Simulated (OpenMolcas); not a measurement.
**A workflow on C3H8Si (SMILES CC(C)[SiH])**

Aim: a series of 8 runs (HF/6-31G*, CASSCF(10,10)/6-31G*, CASPT2(10,10)/6-31G*, CASPT2[IPEA 0](10,10)/6-31G*, SC-NEVPT2(10,10)/6-31G*, PC-NEVPT2(10,10)/6-31G*, MC-PDFT[tPBE](10,10)/6-31G*, MC-PDFT[ftPBE](10,10)/6-31G*) of C3H8Si. 

The results are computed with OpenMolcas 26.06.

1 further run of the same task is left out (set aside as unsound or not needed).

## 1. The system as given

C3H8Si: 12 atoms, total charge 0, spin state singlet. SMILES: `CC(C)[SiH]`. The Si4–H12 distance was set to 1.988 Å, away from the relaxed value. At this shape a bond of the SMILES string is far longer than usual.

Bond lengths: C1–C2 1.513 Å, C2–C3 1.532 Å, C2–Si4 1.900 Å, C1–H5 1.093 Å, C1–H6 1.093 Å, C1–H7 1.096 Å, C2–H8 1.091 Å, C3–H9 1.089 Å, C3–H10 1.146 Å, C3–H11 1.090 Å. Some angles: C1–C2–C3 114.4°, C1–C2–Si4 122.7°, C3–C2–Si4 84.0°, C1–C2–H8 111.2°, C3–C2–H8 110.2°, Si4–C2–H8 111.4°, C2–C1–H5 111.1°, C2–C1–H6 110.7°, C2–C1–H7 112.0°, C2–C3–H9 112.0°. A long bond or contact: Si4–H12 1.988 Å.

## 2. A single-point energy at HF/6-31G(d) (spherical functions) (run 1)

Input file step1.input:

```
* C3H8Si Hartree-Fock
>>> EXPORT MOLCAS_PRINT=2

&GATEWAY
  BasLib
  $CurrDir
  Coord
  12
  angstrom
  C       -0.041357       0.541865      -1.242623
  C        0.309343      -0.801435      -0.640023
  C        1.001643      -0.722635       0.724277
  Si      -0.957257      -1.870835       0.287777
  H       -0.628357       0.422365      -2.156323
  H       -0.638857       1.133765      -0.544223
  H        0.851943       1.121265      -1.502223
  H        0.905943      -1.399535      -1.330223
  H        0.962143       0.280765       1.145177
  H        0.496443      -1.376035       1.518777
  H        2.019243      -1.112635       0.728677
  H       -1.874800      -0.288600       1.067000
  Basis
  6-31Gs
  Group
  NoSym

&SEWARD

&SCF
  PrOrbitals
  1 1
```

The basis set 6-31G* is read from a file made from the Basis Set Exchange's data (not shown).

Started as:

```console
$ export MOLCAS_MEM=1860
$ pymolcas step1.input > step1.log
```

Log, shortened:

```text
--- Start Module: gateway ---
[...]
--- Stop Module: gateway /rc=_RC_ALL_IS_WELL_ ---
--- Start Module: seward ---
[...]
      Basis functions           76
--- Stop Module: seward /rc=_RC_ALL_IS_WELL_ ---
[...]
--- Start Module: scf ---
[...]
       Convergence after  11 Iterations
[...]
::    Total SCF energy                               -407.0590470259
[...]
      Total spin, S                                     0.0000000000
[...]
      Total electronic charge=   40.000000
      Total            charge=   -0.000000
[...]
      Dipole Moment (debye):
      Origin of the operator (angstrom)=   -0.1310   -0.9072   -0.0962
                   X=  2.1953E+00               Y=  1.9844E-01               Z= -8.6288E-01           Total=  2.3671E+00
      Quadrupole Moment (debye*angstrom):
[...]
--- Stop Module: scf /rc=_RC_ALL_IS_WELL_ ---
[...]
```

It took 6 s on 1 thread of AMD EPYC 7R43 (Zen 3), shared host; peak memory 0.43 GiB.

## 3. A single-point energy at CASSCF(10,10)/6-31G(d) (spherical functions) (run 2)

Input file step2.input:

```
>>> EXPORT MOLCAS_PRINT=2

&gateway
 baslib=$CurrDir
 coord
 12
 angstrom
 C       -0.041357       0.541865      -1.242623
 C        0.309343      -0.801435      -0.640023
 C        1.001643      -0.722635       0.724277
 Si      -0.957257      -1.870835       0.287777
 H       -0.628357       0.422365      -2.156323
 H       -0.638857       1.133765      -0.544223
 H        0.851943       1.121265      -1.502223
 H        0.905943      -1.399535      -1.330223
 H        0.962143       0.280765       1.145177
 H        0.496443      -1.376035       1.518777
 H        2.019243      -1.112635       0.728677
 H       -1.874800      -0.288600       1.067000
 basis=6-31Gs
 group=NoSym

&seward

&rasscf
 fileorb=$CurrDir/step1.ScfOrb
 spin=1
 nactel=10 0 0
 inactive=15
 ras2=10
 orblisting=Few
```

The basis set 6-31G* is read from a file made from the Basis Set Exchange's data (not shown).

Started as:

```console
$ export MOLCAS_MEM=1860
$ pymolcas step2.input > step2.log
```

Log, shortened:

```text
--- Start Module: gateway ---
[...]
--- Stop Module: gateway /rc=_RC_ALL_IS_WELL_ ---
--- Start Module: seward ---
[...]
      Basis functions           76
--- Stop Module: seward /rc=_RC_ALL_IS_WELL_ ---
[...]
--- Start Module: rasscf ---
[...]
      Number of active orbitals                 10
[...]
      Spin quantum number                      0.0
[...]
      Active orbitals                           10
[...]
      Number of CSFs                         19404
[...]
      Number of root(s) required                 1
[...]
      Convergence after 20 iterations
[...]
      printout of CI-coefficients larger than  0.05 for root  1
      energy=    -407.152210
      conf/sym  1111111111     Coeff  Weight
             1  2222200000  -0.95480 0.91165
            27  2222020000   0.07450 0.00555
            29  2222002000   0.13347 0.01782
            42  222ud20000   0.07493 0.00561
            43  222udud000   0.09336 0.00872
            44  222ud02000  -0.06454 0.00417
[...]
      Natural orbitals and occupation numbers for root  1
      sym 1:   1.982612   1.980945   1.975992   1.951281   1.926539   0.052932   0.067887   0.023543   0.019537   0.018732
      ************************************************************************************************************************
      *                                                    Final results                                                     *
[...]
::    RASSCF root number  1 Total energy:   -407.15221007
[...]
      Total electronic charge=   40.000000
      Total            charge=   -0.000000
[...]
      Dipole Moment (debye):
      Origin of the operator (angstrom)=   -0.1310   -0.9072   -0.0962
                   X=  1.9434E+00               Y=  3.4652E-01               Z= -6.9064E-01           Total=  2.0914E+00
      Quadrupole Moment (debye*angstrom):
[...]
--- Stop Module: rasscf /rc=_RC_ALL_IS_WELL_ ---
[...]
```

Run time: 15 s. Hardware: 1 thread of AMD EPYC 7R43 (Zen 3), shared host; peak memory 0.43 GiB.

Runs 3 to 7 aren't shown in full; the table further down has their settings and results.

## 4. The energy at MC-PDFT[ftPBE](10,10)/6-31G(d) (spherical functions) (run 8)

Input file step8.inp:

```
&gateway
 baslib=$CurrDir
 coord
 12
 angstrom
 C       -0.041357       0.541865      -1.242623
 C        0.309343      -0.801435      -0.640023
 C        1.001643      -0.722635       0.724277
 Si      -0.957257      -1.870835       0.287777
 H       -0.628357       0.422365      -2.156323
 H       -0.638857       1.133765      -0.544223
 H        0.851943       1.121265      -1.502223
 H        0.905943      -1.399535      -1.330223
 H        0.962143       0.280765       1.145177
 H        0.496443      -1.376035       1.518777
 H        2.019243      -1.112635       0.728677
 H       -1.874800      -0.288600       1.067000
 basis=6-31Gs
 group=NoSym

&seward

&rasscf
 fileorb=$CurrDir/step2.RasOrb
 spin=1
 nactel=10 0 0
 inactive=15
 ras2=10
 orblisting=Few

&mcpdft
 ksdft=FT:PBE
```

The basis set 6-31G* is read from a file made from the Basis Set Exchange's data (not shown).

Started as:

```console
$ export MOLCAS_MEM=1860
$ pymolcas step8.inp > step8.log
```

Log, shortened:

```text
--- Start Module: gateway ---
[...]
--- Stop Module: gateway /rc=_RC_ALL_IS_WELL_ ---
[...]
      Basis functions           76
[...]
--- Start Module: rasscf ---
[...]
      Number of active orbitals                 10
[...]
      Spin quantum number                      0.0
[...]
      Active orbitals                           10
[...]
      Number of CSFs                         19404
[...]
      Number of root(s) required                 1
[...]
      Convergence after  6 iterations
[...]
      printout of CI-coefficients larger than  0.05 for root  1
      energy=    -407.152210
      conf/sym  1111111111     Coeff  Weight
             1  2222200000  -0.95480 0.91165
            27  2222020000   0.07450 0.00555
            29  2222002000   0.13347 0.01781
            42  222ud20000   0.07499 0.00562
            43  222udud000   0.09326 0.00870
            44  222ud02000  -0.06462 0.00418
[...]
      Natural orbitals and occupation numbers for root  1
      sym 1:   1.982611   1.980946   1.975991   1.951278   1.926545   0.052942   0.067876   0.023541   0.019538   0.018732
      ************************************************************************************************************************
      *                                                    Final results                                                     *
[...]
::    RASSCF root number  1 Total energy:   -407.15221007
[...]
      Total electronic charge=   40.000000
      Total            charge=   -0.000000
[...]
      Dipole Moment (debye):
      Origin of the operator (angstrom)=   -0.1310   -0.9072   -0.0962
                   X=  1.9433E+00               Y=  3.4653E-01               Z= -6.9069E-01           Total=  2.0913E+00
      Quadrupole Moment (debye*angstrom):
[...]
--- Stop Module: rasscf /rc=_RC_ALL_IS_WELL_ ---
[...]
--- Start Module: mcpdft ---
[...]
 ###    WARNING: Deprecation warning: KSDF should be replaced                ###
 ###    with FUNC keyword                                                    ###
 ###############################################################################
[...]
::    MCPDFT root number  1 Total energy:   -408.27860722
--- Stop Module: mcpdft /rc=_RC_ALL_IS_WELL_ ---
[...]
```

Run time: 9.9 s. Hardware: 1 thread of AMD EPYC 7R43 (Zen 3), shared host; peak memory 0.43 GiB.

## 5. All runs side by side

```
run                                               level      active rule  inactive  energy (Eh)  dipole moment (D) of the reference  wall time
  1                     HF/6-31G* (spherical functions)                –         –  -407.059047                                2.37        6 s
  2          CASSCF(10,10)/6-31G* (spherical functions)  frontier window        15  -407.152210                                2.09       15 s
  3          CASPT2(10,10)/6-31G* (spherical functions)  frontier window        15  -407.551070                                2.09       18 s
  4  CASPT2[IPEA 0](10,10)/6-31G* (spherical functions)  frontier window        15  -407.552377                                2.09       19 s
  5       SC-NEVPT2(10,10)/6-31G* (spherical functions)  frontier window        15  -407.538617                                2.09       21 s
  6       PC-NEVPT2(10,10)/6-31G* (spherical functions)  frontier window        15  -407.540582                                2.09       21 s
  7   MC-PDFT[tPBE](10,10)/6-31G* (spherical functions)  frontier window        15  -408.154747                                2.09       10 s
  8  MC-PDFT[ftPBE](10,10)/6-31G* (spherical functions)  frontier window        15  -408.278607                                2.09      9.9 s
```

## 6. Results

| quantity | value |
| --- | --- |
| run 8, MC-PDFT[ftPBE](10,10)/6-31G*: total energy | -408.27861 Eh |
| run 8, MC-PDFT[ftPBE](10,10)/6-31G*: dipole moment (CASSCF density) | 2.09 D |

Below the HF energy at the same shape and in the same basis (6-31G*): CASSCF(10,10) -93.2 mEh; CASPT2(10,10) -492.0 mEh; CASPT2[IPEA 0](10,10) -493.3 mEh; SC-NEVPT2(10,10) -479.6 mEh; PC-NEVPT2(10,10) -481.5 mEh. Active-space methods hold only the correlation inside their space unless a perturbation or CI step follows. All runs together took 2 min, the longest 21 s.
